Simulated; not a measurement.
# 6 CH4 in a periodic box: molecular dynamics, part 3 of 3

The plan is to see how the packed molecules move, order and perhaps react. The start is relaxed first. Runs: 300 steps of 0.5 fs under a Langevin thermostat at 500 K; 400 steps of 0.75 fs at constant energy, with velocities drawn for 500 K. The molecules were packed at random to 0.423 g/cm³.

DFT PBE+D3(BJ), plane waves, PAW, scalar-relativistic, no spin polarisation.

### 8 Run 2

400 steps of 0.75 fs at constant energy, with velocities drawn for 500 K, starting from the last frame of an earlier run, with new velocities.

Input file input.yaml:

```yaml
accuracy: low
crystal:
  lattice:
    - [7.230427, 0.0, 0.0]
    - [0.0, 7.230427, 0.0]
    - [0.0, 0.0, 7.230427]
  atoms:
    - { symbol: C, position: [0.52115672, 0.11653046, 0.66035525] }
    - { symbol: H, position: [0.66631302, 0.11921482, 0.6036446] }
    - { symbol: H, position: [0.43482845, 0.04491552, 0.54385983] }
    - { symbol: H, position: [0.47040624, 0.24839175, 0.69857238] }
    - { symbol: H, position: [0.52537721, 0.05545484, 0.79249376] }
    - { symbol: C, position: [0.70221351, 0.88073454, 0.09365877] }
    - { symbol: H, position: [0.77878772, 0.92506074, 0.21807767] }
    - { symbol: H, position: [0.58517098, 0.7977733, 0.1224881] }
    - { symbol: H, position: [0.77201951, 0.79787262, -0.00387785] }
    - { symbol: H, position: [0.65320866, 0.99960578, 0.02242067] }
    - { symbol: C, position: [0.4951513, 0.61037159, 0.77779975] }
    - { symbol: H, position: [0.57960947, 0.52456922, 0.86120904] }
    - { symbol: H, position: [0.40722287, 0.53814087, 0.67245737] }
    - { symbol: H, position: [0.61136835, 0.66953508, 0.70109491] }
    - { symbol: H, position: [0.43031842, 0.72377608, 0.85237988] }
    - { symbol: C, position: [1.03702798, 0.239989, -0.15339219] }
    - { symbol: H, position: [1.12332712, 0.3498785, -0.09216372] }
    - { symbol: H, position: [0.89437213, 0.28100121, -0.15979228] }
    - { symbol: H, position: [1.05499784, 0.11585679, -0.07249907] }
    - { symbol: H, position: [1.08527311, 0.22163913, -0.30271771] }
    - { symbol: C, position: [0.27847669, 0.64836391, 0.35048866] }
    - { symbol: H, position: [0.24646358, 0.51441759, 0.43034355] }
    - { symbol: H, position: [0.41404784, 0.71349205, 0.3491968] }
    - { symbol: H, position: [0.18616897, 0.75537915, 0.41386398] }
    - { symbol: H, position: [0.22335687, 0.64938074, 0.20683443] }
    - { symbol: C, position: [0.84018539, 0.36819861, 0.26777306] }
    - { symbol: H, position: [0.79660258, 0.2631189, 0.16697219] }
    - { symbol: H, position: [0.72261356, 0.46927037, 0.30213368] }
    - { symbol: H, position: [0.95902534, 0.44252691, 0.20939481] }
    - { symbol: H, position: [0.88920553, 0.26420398, 0.37633393] }
basis:
  ecutwfc: 420.0
kpoints:
  mp_grid: { grid: [1, 1, 1] }
hamiltonian:
  xc: pbe
  dispersion: d3bj
scf:
  occupations: { method: fermi_dirac, width: 0.05 }
  lower_state_search: "off"
md:
  timestep: 0.75
  n_steps: 400
  ensemble: nve
  temperature: 500.0
  initial_velocities: maxwell_boltzmann
  seed: 884957
```

Launch:

```sh
dft run input.yaml --threads 1 --pin off --max-ram 3072MiB --backend cpu --events-out ev --progress --plain --runs-dir out
```

The log of the run (excerpt; [...] marks lines left out):

```text
Warning: md: disabling space-group detection — thermal motion breaks the input geometry's symmetry, so no spatial operation reduces the k-mesh or symmetrises the density; time reversal is kept, so that k and −k are solved as one point where they differ and the mesh holds both, and exact [...]
Warning: RAYON_NUM_THREADS=1 ignored (pool sized by the plan → 1); use --threads N
[...]
Pseudopotentials: kind: paw
Pseudopotential: C, paw, valence charge 4, recommended cutoff 420 eV (normal), C.paw
Pseudopotential: H, paw, valence charge 1, recommended cutoff 420 eV (normal), H.paw
Functional definition: PBE
[...]
md step     6: t =     4.50 fs  T =   551.8 K  F+E_penalty+E_count = -1893.78383440 eV  E_kin = 2.068272 eV  conserved = -1891.71556222 eV  (5 SCF iters, 3 dispersion substeps)
[...]
md step     8: t =     6.00 fs  T =   531.4 K  F+E_penalty+E_count = -1893.70384776 eV  E_kin = 1.992050 eV  conserved = -1891.71179758 eV  (4 SCF iters, 3 dispersion substeps)
md step     9: t =     6.75 fs  T =   533.0 K  F+E_penalty+E_count = -1893.71168869 eV  E_kin = 1.997917 eV  conserved = -1891.71377172 eV  (4 SCF iters, 3 dispersion substeps)
md step    10: t =     7.50 fs  T =   535.8 K  F+E_penalty+E_count = -1893.72518418 eV  E_kin = 2.008454 eV  conserved = -1891.71673048 eV  (7 SCF iters, 3 dispersion substeps)
```

### 9 The output, continued: dynamics from the last frame of the run before

The log, continued (excerpt; [...] marks lines left out):

```text
md step    11: t =     8.25 fs  T =   529.0 K  F+E_penalty+E_count = -1893.70039690 eV  E_kin = 1.982820 eV  conserved = -1891.71757666 eV  (4 SCF iters, 3 dispersion substeps)
[...]
md step    24: t =    18.00 fs  T =   535.2 K  F+E_penalty+E_count = -1893.72251593 eV  E_kin = 2.006110 eV  conserved = -1891.71640611 eV  (4 SCF iters, 3 dispersion substeps)
[...]
  atom   4  H     -0.62297208    -0.23116612    -0.17020351
  atom   5  H     -0.17288802     0.40958531    -0.39536833
  atom   6  C     -0.48681570    -3.22580687    -0.12728639
  atom   7  H     -0.16388842     1.29298333     0.75399359
  atom   8  H      0.98938036     0.85709814    -0.14183368
[...]
--- MD trajectory: 400 steps, t = 0.0 → 300.0 fs ---
  final state: T = 547.4 K   F+E_penalty+E_count = -1893.77297589 eV   E_kin = 2.051961 eV
  conserved energy: peak-to-peak 2.003e-2 eV (6.677e-4 eV/atom) over 300.0 fs
```

It took 10 min on 1 thread of Arm Neoverse V1, shared host; peak memory 0.43 GiB.

### 10 What the atoms did

The trajectory, every 29 steps (energies from step 0); msd is the mean square displacement from the start, the centre of mass held:

```csv
time (fs),T (K),potential energy change (meV/atom),total energy change (meV/atom),msd H (Å²),msd C (Å²)
0.0,500,0.0,0.00,0.000,0.000
21.8,462,4.7,-0.05,0.253,0.022
43.5,464,4.5,-0.01,0.805,0.067
65.2,505,-0.7,-0.07,1.382,0.166
87.0,561,-7.7,-0.14,1.937,0.369
108.8,579,-10.2,-0.26,2.508,0.662
130.5,476,2.9,-0.09,3.030,0.979
152.2,509,-1.2,-0.05,3.435,1.272
174.0,429,8.9,0.03,3.678,1.506
195.8,462,4.8,0.01,3.806,1.646
217.5,567,-8.6,-0.16,3.996,1.762
239.2,522,-2.9,-0.15,4.282,1.887
261.0,557,-7.4,-0.27,4.607,2.056
282.8,561,-8.0,-0.31,4.893,2.304
300.0,547,-6.3,-0.36,5.061,2.574
```

time (fs), T (K) and a bar:
```
      0.0        500 ##################
     12.8        483 ##############
     26.2        464 ##########
     39.0        475 #############
     52.5        496 #################
     65.2        505 ###################
     78.0        514 #####################
     91.5        549 ############################
    104.2        549 ############################
    117.8        479 ##############
    130.5        476 #############
    143.2        487 ###############
    156.8        414 
    169.5        473 ############
    182.2        493 ################
    195.8        462 ##########
    208.5        474 #############
    222.0        529 ########################
    234.8        489 ################
    247.5        528 ########################
    261.0        557 ##############################
    273.8        492 ################
    287.2        497 #################
    300.0        547 ############################
```

Pair distribution over the second half of the run:

```csv
r (Å),g H–H,g C–H,g C–C
0.68,0.00,0.00,0.00
0.84,0.00,0.00,0.00
1.00,0.00,10.50,0.00
1.16,0.00,15.51,0.00
1.32,0.00,0.04,0.00
1.48,0.04,0.00,0.00
1.64,1.83,0.00,0.00
1.80,4.81,0.00,0.00
1.96,1.39,0.00,0.00
2.12,0.36,0.02,0.00
2.28,0.44,0.05,0.00
2.44,0.58,0.13,0.00
2.60,0.54,0.22,0.00
2.76,0.64,0.62,0.00
2.92,0.71,0.74,0.00
3.08,0.77,0.85,0.07
3.24,0.93,1.02,0.49
3.40,1.06,1.08,1.15
3.56,1.07,1.15,1.65
```

First peaks of g(r) (not always the tallest), and, where a minimum follows, the mean number of second-named atoms round a first-named one up to the next minimum:

```csv
pair,peak (Å),height,minimum (Å),neighbours
H–H,1.80,4.8,2.20,3.4
C–H,1.08,22.7,1.40,4.0
```

### 11 Snapshots as a file

Positions (Å) and forces (eV/Å):

```xyz
30
Lattice="7.230 0.000 0.000 0.000 7.230 0.000 0.000 0.000 7.230" Properties=species:S:1:pos:R:3:forces:R:3 pbc="T T T" time_fs=99.8 T=547 dE=-0.1807
C     3.334    0.479    4.159    0.400    0.434   -1.928
H     2.654    0.829    3.390    0.178    1.100   -0.543
H     4.345    0.842    4.117    0.407    0.464   -0.610
H     3.354   -0.528    3.841   -0.023   -1.772    0.942
H     2.963    0.846    5.053   -1.087   -0.303    2.253
C     6.001    6.214    0.965   -0.105   -1.131   -1.932
H     5.790    6.398    1.975   -0.772    0.633    1.522
H     5.659    5.187    0.697    0.128    0.576    0.135
H     7.064    6.228    0.876    1.042   -0.031   -0.175
H     5.626    6.928    0.222   -0.316    0.067    0.428
C     3.626    4.454    5.954    0.799    0.329   -0.167
H     4.587    4.113    5.488   -0.764    0.181    0.332
H     3.172    3.688    6.585    0.122   -0.039    0.092
H     2.926    4.780    5.202   -0.412   -0.290   -0.707
H     3.796    5.391    6.498    0.263   -0.287    0.348
C     7.508    2.116   -1.321    0.409    0.831   -0.318
H     8.103    2.941   -0.834   -0.796   -0.707   -0.075
H     6.403    2.158   -1.139    0.904    0.196   -0.238
H     7.897    1.155   -1.036    0.145   -0.590    0.721
H     7.811    2.160   -2.381   -0.616    0.268    0.024
C     1.942    4.837    1.985    0.136    0.583    0.419
H     1.420    5.673    2.550    0.686   -1.022   -0.273
H     2.429    4.053    2.654   -0.709    0.950   -0.759
H     2.678    5.296    1.298    0.113   -0.078    0.526
H     1.204    4.432    1.293   -0.212   -0.525    0.214
C     5.596    2.639    2.710    0.008   -2.096   -0.996
H     4.785    3.401    2.726    1.008   -0.003    0.659
H     6.486    2.833    2.057   -0.870    0.326    0.291
H     5.052    1.750    2.280    0.487    0.641   -0.276
H     6.007    2.120    3.609   -0.552    1.296    0.090
30
Lattice="7.230 0.000 0.000 0.000 7.230 0.000 0.000 0.000 7.230" Properties=species:S:1:pos:R:3:forces:R:3 pbc="T T T" time_fs=200.2 T=527 dE=-0.1096
C     2.923   -0.113    3.526    0.425    0.241    1.430
H     2.806    0.153    2.527    0.110    0.947   -1.943
H     2.211   -0.890    3.673   -0.378   -0.915    0.666
H     2.766    0.706    4.208   -0.730    0.685    0.143
H     3.941   -0.353    3.775    0.640   -0.864   -0.291
C     6.351    6.357    0.900    1.462    0.430    0.874
H     6.795    5.547    1.459    0.383   -0.534    0.035
H     6.948    6.535    0.012   -0.251   -0.391   -0.737
H     6.603    7.238    1.505   -0.789    0.175    0.197
H     5.322    6.095    0.791   -0.839    0.476   -0.399
C     3.883    4.513    6.237   -0.623    0.914    1.571
H     3.010    3.903    5.924    0.853    0.237    0.076
H     4.870    4.213    6.056    1.365   -1.284   -1.383
H     4.028    4.559    7.335   -1.030    0.028   -0.110
H     3.861    5.545    5.888   -0.478    0.153   -0.163
C     7.877    2.481   -1.476   -0.725   -1.490    0.160
H     8.719    2.634   -0.815    0.207    0.580    0.272
H     7.235    3.360   -1.684    0.208   -0.394    0.688
H     7.361    1.552   -1.041    0.083    1.417   -0.606
H     8.272    2.171   -2.437    0.219   -0.162   -0.432
C     1.863    4.230    1.893   -2.006   -0.572    1.870
H     2.077    4.883    1.059    0.113    0.348    0.036
H     1.097    4.644    2.637    0.715    0.107   -1.143
H     2.691    4.017    2.582    0.246   -0.198   -0.735
H     1.325    3.320    1.539    0.750    0.220    0.041
C     5.089    3.264    3.271    1.661   -0.366    1.289
H     5.818    3.043    4.135   -0.471    0.433   -1.482
H     5.234    2.505    2.500   -0.164   -0.240    0.021
H     5.307    4.248    2.800   -0.462   -0.348    0.637
H     4.159    3.132    3.821   -0.496    0.366   -0.582
30
Lattice="7.230 0.000 0.000 0.000 7.230 0.000 0.000 0.000 7.230" Properties=species:S:1:pos:R:3:forces:R:3 pbc="T T T" time_fs=300.0 T=547 dE=-0.1885
C     2.857    0.019    3.234    2.159   -1.445   -0.504
H     2.520    0.887    3.756   -0.009    0.725    0.450
H     3.988    0.006    3.013   -1.311    0.365    0.712
H     2.441   -0.006    2.233   -0.623   -0.231   -0.170
H     2.660   -0.905    3.819   -0.173    0.410   -0.395
C     6.195    7.448    0.875   -0.487   -3.226   -0.127
H     6.108    6.629    0.075   -0.164    1.293    0.754
H     6.907    8.156    0.559    0.989    0.857   -0.142
H     6.479    6.846    1.774    0.266    0.702   -0.316
H     5.241    7.891    1.105   -0.587    0.278   -0.238
C     4.345    4.633    6.588   -0.440   -2.344   -0.638
H     4.516    5.244    7.459    0.346    0.522    0.007
H     3.267    4.331    6.588    0.645    0.296   -0.162
H     4.930    3.668    6.658   -0.479    0.687    0.401
H     4.645    4.967    5.585   -0.200    0.776    0.403
C     7.989    2.536   -1.341   -1.097    0.810   -0.743
H     7.947    1.466   -1.671   -0.163    0.794    0.461
H     8.794    2.720   -0.640    0.467   -0.171   -0.096
H     7.065    2.912   -0.794    0.724   -0.815   -0.764
H     8.097    3.185   -2.264   -0.006   -0.653    1.106
C     1.256    2.768    2.046   -0.502    0.254    0.112
H     2.159    2.256    1.622   -0.975    0.311    0.548
H     1.072    3.722    1.549    0.248    0.167   -0.369
H     1.298    3.037    3.103    0.778   -0.188    0.019
H     0.279    2.246    1.996    0.881   -0.358   -0.424
C     5.374    3.363    3.000    0.544   -1.429    0.658
H     5.065    2.468    2.471   -1.173    0.235   -0.790
H     6.170    3.787    2.418    0.273    0.729   -0.150
H     5.815    2.778    3.812    0.425    0.650    0.713
H     4.635    4.050    3.397   -0.355   -0.003   -0.315
```

Reading of run 2. The temperature starts at 500 K and averages 519 K in the second half, where it ranges from 414 to 630 K. The total energy strays from its start by at most 0.52 meV/atom, 0.8 % of the mean kinetic energy, which is good for a step of 0.75 fs. Over the second half H atoms stand 2.0 Å (root mean square) from where they began, and the farthest move is 3.6 Å.

### 12 Results

What follows sums up all 3 parts.

| quantity | value |
| --- | --- |
| relaxation of the start | 4 moves, 1.220 eV lower |
| run 1: length | 300 steps of 0.5 fs |
| run 1: temperature, first and last step | 483 and 420 K |
| run 1: temperature, second half | mean 511 K, from 420 to 703 K |
| run 1: potential energy, second half | +36 meV/atom from this run's first step |
| run 1: mean square displacement, second half | H 1.8, C 0.442 Å² |
| run 2: length | 400 steps of 0.75 fs |
| run 2: temperature, first and last step | 500 and 547 K |
| run 2: temperature, second half | mean 519 K, from 414 to 630 K |
| run 2: potential energy, second half | -2 meV/atom from this run's first step |
| run 2: largest change of the total energy | 0.52 meV/atom |
| run 2: mean square displacement, second half | H 4.2, C 1.8 Å² |

**Reading.** Mean temperatures of the second halves: 511 K, 519 K. In the last run: over the second half H atoms stand 2.0 Å (root mean square) from where they began, and the farthest move is 3.6 Å. A run of 300 fs with 30 atoms shows the motion but fixes no equilibrium value. The nuclei move classically, without zero-point motion, which matters most for hydrogen. The settings are cheap ones for dynamics (low accuracy level or one k-point).
